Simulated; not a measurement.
# TaF4: a closer look at a trial structure, part 2 of 3

The task, for TaF4: see whether it has a gap, which orbitals make up the states near it and how charge is shared and tighten the relaxation.

DFT PBE, scalar-relativistic, plane waves, PAW. The steps go on from the part before.

## (3) Changed: mp_grid.shift [0.5, 0.5, 0.5], lower_state_search standard

Contents of input.yaml:

```yaml
crystal:
  lattice:
    - [3.5541739126, 0.0, 0.0]
    - [0.0, 3.5541739126, 0.0]
    - [0.0, 0.0, 6.1775591547]
  atoms:
    - { symbol: Ta, position: [0.0, 0.0, 0.0], spin: 0.55 }
    - { symbol: F, position: [0.5, 0.0, 0.1835258154] }
    - { symbol: F, position: [0.0, 0.5, 0.8164741846] }
    - { symbol: F, position: [0.5, 0.0, 0.8164741846] }
    - { symbol: F, position: [0.0, 0.5, 0.1835258154] }
basis:
  ecutwfc: 420
kpoints:
  mp_grid: { grid: [10, 10, 6], shift: [0.5, 0.5, 0.5] }
hamiltonian:
  xc: pbe
scf:
  occupations: { method: gaussian, width: 0.1 }
  lower_state_search: standard
output:
  forces: true
  eigenvalues: true
  stress: true
magnetization:
  spin_polarized: true
```

The run is started by

```sh
> dft run input.yaml --threads 1 --pin off --max-ram 2048MiB --backend cpu --events-out ev --progress --plain --runs-dir out
```

Standard output:

```text
Warning: RAYON_NUM_THREADS=1 ignored (pool sized by the plan → 1); use --threads N
Engine: dft, x86_64-unknown-linux-gnu
Pseudopotentials: kind: paw
Pseudopotential: Ta, paw, valence charge 13, recommended cutoff 420 eV (normal), Ta.paw
Pseudopotential: F, paw, valence charge 7, recommended cutoff 420 eV (normal), F.paw
Functional definition: PBE
  parameter kappa = 0.804
  parameter beta = 0.06672455060314922
  exchange = pbe_x(kappa = kappa, mu = beta*pi^2/3)
  correlation = pbe_c(beta = beta)
Crystal: 5 atoms, lattice volume = 78.036 Å³
Basis set: ecut = 420 eV, 1521 PW (Γ), exchange–correlation on 48×48×90 points (8 copies of the dense FFT grid, shifted against one another)
Bands: 26, of which v1, the nominal top of the filled ones, is band 21 counted from 1 (20 counted from 0)
Symmetry: 16 space group operations
Space group: P4/mmm (ITA 123), of the structure as read, at distance tolerance 4.3e-5 Å
Magnetic group: BNS 123.339 (UNI 999), of the structure as read, at distance tolerance 4.3e-5 Å
k-points: 45 of 600
Non-local potential: Ta, projectors of the file, l = 0: 3, l = 1: 2, l = 2: 2, l = 3: 1
Non-local potential: F, projectors of the file, l = 0: 2, l = 1: 2, l = 2: 1
PAW form: soft (Blöchl's): semilocal exchange-correlation on the pseudo side does not see the compensation charge
PAW one-centre angular grid: Ta, 590 points (default); XC on 64 Gauss nodes
PAW one-centre angular grid: F, 110 points (default); XC on 64 Gauss nodes
Initial density: superposition of atomic densities (chi_scale 0.1, normalization cell, long waves kept (reshape's long-wave potential 0.34 eV rms))
Starting moments: Σ|m| = 0.55 μB on 1 of 5 sites
Initial wavefunctions: pseudopotential atomic-orbital guess
Functional: x = pbe(κ = 0.804, μ = 0.2195149727645171), c = pbe(β = 0.06672455060314922)
SCF iter   1: F=—  HF=-13170.253881 eV  |F-HF|=—  |Δ(HF+E_count)|=         —  Δρ=4.88e-2 (↑4.88e-2 ↓3.79e-2)  dr2=6.29e0  dr2_m=1.20e-1  M=0.860 μB ∫|m|=0.894 μB  β_m=0.30  ethr=3.10e-3  ⟨swp⟩=6.0  Hψ=11008  notcnv=0
Mixer restart at iter 1: flushing history
preconditioner: auto → none  [metal: Δε(μ)=0.087 eV  Ē_g=13.045 eV  σ=0.100 eV  W_gap=0.39  n_scr=16 (ndim 8)  ℏωp=24.1 eV  f_vac=0.281  D(μ)=1.96/eV (n_scr^D=16)  sad-step TF]
SCF iter   2: F=—  HF=-13169.454436 eV  |F-HF|=—  |Δ(HF+E_count)|=   7.99e-1  Δρ=3.03e-2 (↑3.03e-2 ↓1.98e-2)  dr2=2.66e0  dr2_m=7.75e-2  M=0.943 μB ∫|m|=0.978 μB  β_m=0.50  ethr=3.10e-3  ⟨swp⟩=2.8  Hψ=4888  notcnv=0  defer=57
SCF iter   3: F=—  HF=-13168.584947 eV  |F-HF|=—  |Δ(HF+E_count)|=   8.69e-1  Δρ=8.38e-3 (↑8.38e-3 ↓3.58e-3)  dr2=5.20e-2  dr2_m=1.19e-2  M=1.000 μB ∫|m|=1.042 μB  β_m=0.53  ethr=3.10e-3  ⟨swp⟩=3.1  Hψ=5309  notcnv=0  defer=51
SCF iter   4: F=—  HF=-13168.642685 eV  |F-HF|=—  |Δ(HF+E_count)|=   5.77e-2  Δρ=3.72e-3 (↑3.72e-3 ↓1.46e-3)  dr2=8.43e-3  dr2_m=2.81e-3  M=1.000 μB ∫|m|=1.044 μB  β_m=0.71  ethr=1.27e-4  ⟨swp⟩=2.1  Hψ=4338  notcnv=0  defer=55
SCF iter   5: F=—  HF=-13168.673832 eV  |F-HF|=—  |Δ(HF+E_count)|=   3.11e-2  Δρ=1.56e-3 (↑1.56e-3 ↓5.06e-4)  dr2=1.70e-3  dr2_m=4.79e-4  M=1.000 μB ∫|m|=1.047 μB  β_m=0.82  ethr=2.06e-5  ⟨swp⟩=2.0  Hψ=4518  notcnv=0  defer=55
SCF iter   6: F=—  HF=-13168.675830 eV  |F-HF|=—  |Δ(HF+E_count)|=   2.00e-3  Δρ=3.39e-4 (↑3.39e-4 ↓2.55e-4)  dr2=1.54e-4  dr2_m=1.51e-5  M=1.000 μB ∫|m|=1.047 μB  β_m=0.83  ethr=4.14e-6  ⟨swp⟩=2.0  Hψ=4156  notcnv=0  defer=55
SCF iter   7: F=—  HF=-13168.675844 eV  |F-HF|=—  |Δ(HF+E_count)|=   1.41e-5  Δρ=8.53e-5 (↑8.53e-5 ↓6.80e-5)  dr2=1.01e-5  dr2_m=2.13e-6  M=1.000 μB ∫|m|=1.047 μB  β_m=0.88  ethr=3.75e-7  ⟨swp⟩=2.0  Hψ=3571  notcnv=0  defer=55
SCF iter   8: F=—  HF=-13168.675770 eV  |F-HF|=—  |Δ(HF+E_count)|=   7.37e-5  Δρ=3.67e-5 (↑3.67e-5 ↓1.21e-5)  dr2=5.01e-7  dr2_m=3.71e-7  M=1.000 μB ∫|m|=1.047 μB  β_m=0.94  ethr=2.46e-8  ⟨swp⟩=2.0  Hψ=4123  notcnv=0  defer=55
SCF iter   9: F=—  HF=-13168.675770 eV  |F-HF|=—  |Δ(HF+E_count)|=   5.41e-7  Δρ=4.62e-6 (↑4.62e-6 ↓1.31e-6)  dr2=9.01e-9  dr2_m=4.72e-9  M=1.000 μB ∫|m|=1.047 μB  β_m=0.92  ethr=1.22e-9  ⟨swp⟩=2.0  Hψ=4152  notcnv=0  defer=55
SCF iter  10: F=-13168.675770 eV  HF=-13168.675770 eV  |F-HF|=2.36e-10  |Δ(HF+E_count)|=  3.89e-10  Δρ=1.22e-6 (↑1.22e-6 ↓4.17e-7)  dr2=8.74e-10  dr2_m=3.08e-10  M=1.000 μB ∫|m|=1.047 μB  ethr=2.20e-11  ⟨swp⟩=5.9  Hψ=8772  notcnv=0
SCF 1 converged in 10 iterations: F = -13168.675770 eV  dr2 = 8.74e-10
SCF converged after 10 iterations
Magnetization: 1.0000 μB (21.0000 up, 20.0000 down)
Absolute magnetization: 1.0494 μB (∫|ρ↑−ρ↓|, with the PAW one-centre terms)
Spin contamination: 0.0025 ħ² per cell (⟨S²⟩ above its minimum at these occupations)
Per-site moments (μB) at R_I (Å): [(0.5021671161252848, 0.8695249544365529), (0.004163231529277886, 0.8695249544365529), (0.004163231529277869, 0.8695249544365529), (0.004163231529277926, 0.8695249544365529), (0.004163231529277774, 0.8695249544365529)]
Free energy (F): -13168.675770 eV
Harris-Foulkes:  -13168.675770 eV  (|F-HF|=2.36e-10)
Internal energy: -13168.663446 eV  (E = F + TS)
E sigma→0 (E₀):  -13168.669608 eV
Entropy (-TS):   -0.012325 eV (-2.465 meV/atom)
Fermi energy:    5.751686 eV
--- Per-component energies (eV) ---
  E_band       = -497.347290
  E_kinetic    = 1188.751542
  E_local      = -4980.113770  (includes V_loc(G=0)·N_el)
  E_nonlocal   = 306.126079
  E_hartree    = 1987.034057
  E_xc         = -535.459188
  E_vxc        = -610.298552  (∫ρ·V_xc dr)
  E_paw        = -9197.794108  (= ΣΔE_a)
  E_vpaw       = -375.889891  (= ΣTr[D̂ρ^β])
  E_aug_tail   = 0.008673  (compensation charges beyond the density's cutoff)
  E_ewald      = -1937.216730
  E_smearing   = -0.012325  (= −TS)
  E_closure    = 0.000000  (closes the sum)
  Σ components = -13168.675770   (vs F -13168.675770, Δ=0.00e0)
--- Forces (eV/Å), atoms counted from 1 ---
  atom   1  Ta     0.00000000     0.00000000     0.00000000
  atom   2  F     -0.00000000     0.00000000     0.00121306
  atom   3  F      0.00000000     0.00000000    -0.00121306
  atom   4  F      0.00000000     0.00000000    -0.00121306
  atom   5  F     -0.00000000     0.00000000     0.00121306
  max |Σ_I F_I| component: 2.17e-29 eV/Å
--- Stress (GPa, compression-positive) ---
        0.024986       0.000000       0.000000
        0.000000       0.024986       0.000000
        0.000000       0.000000      -0.043612
  P = ⅓ Tr σ = 0.0021 GPa (0.021 kbar)
--- Band table (eV; the first three rows and the last of 90) ---
  k-point 0 ↑: bands = ["-65.1621", "-31.7200", "-31.7198", "-31.6037", "-20.4962", "-19.6380", "-19.3441", "-18.7951", "-3.3296", "-3.2861", "-3.2415", "-2.4364", "-1.9165", "-1.7785", "0.0530", "0.0810", "0.1895", "0.4247", "0.4833", "0.7382", "5.3793", "5.6847", "8.8021", "9.4348", "10.1458", "10.2141"]
  k-point 1 ↑: bands = ["-65.1621", "-31.7200", "-31.7198", "-31.6037", "-20.4947", "-19.6373", "-19.3460", "-18.7959", "-3.3318", "-3.2881", "-3.2076", "-2.4257", "-1.9130", "-1.7750", "0.0080", "0.0560", "0.1907", "0.4222", "0.4816", "0.7198", "5.3795", "5.6907", "9.0994", "9.4474", "10.1337", "10.2114"]
  k-point 2 ↑: bands = ["-65.1621", "-31.7200", "-31.7198", "-31.6037", "-20.4933", "-19.6367", "-19.3479", "-18.7967", "-3.3340", "-3.2901", "-3.1726", "-2.4150", "-1.9097", "-1.7713", "-0.0636", "0.0564", "0.1917", "0.4197", "0.4796", "0.7010", "5.3796", "5.6966", "9.4599", "9.5793", "10.0812", "10.2085"]
  k-point 44 ↓: bands = ["-64.7398", "-31.4766", "-31.4764", "-30.7255", "-19.4108", "-19.3991", "-19.3877", "-19.3863", "-3.8079", "-3.2133", "-2.1626", "-1.8213", "-1.5781", "-1.4995", "-1.3130", "-0.1906", "0.0991", "0.1441", "0.8435", "1.1703", "6.9410", "6.9429", "8.0566", "8.1152", "9.6602", "14.3985"]
```

Wall time 7.3 s (1 thread of Intel Xeon Platinum 8488C (Sapphire Rapids), shared host); peak memory 0.49 GiB.

```tsv
run	ending	energy change	pressure (GPa)	gap (eV)	abs. moment (μB)	force (eV/Å)	cycles	time
step 2	converged	0	0.0	0.00	1.05	0.00	-	58 s
variant	converged	-0.1 meV/atom	0.0	0.00	1.05	0.00	10	7.3 s
```

Changing the k-point mesh and search for lower states hardly moves the energy: -0.1 meV/atom.

(Part 2 of 3 ends here.)
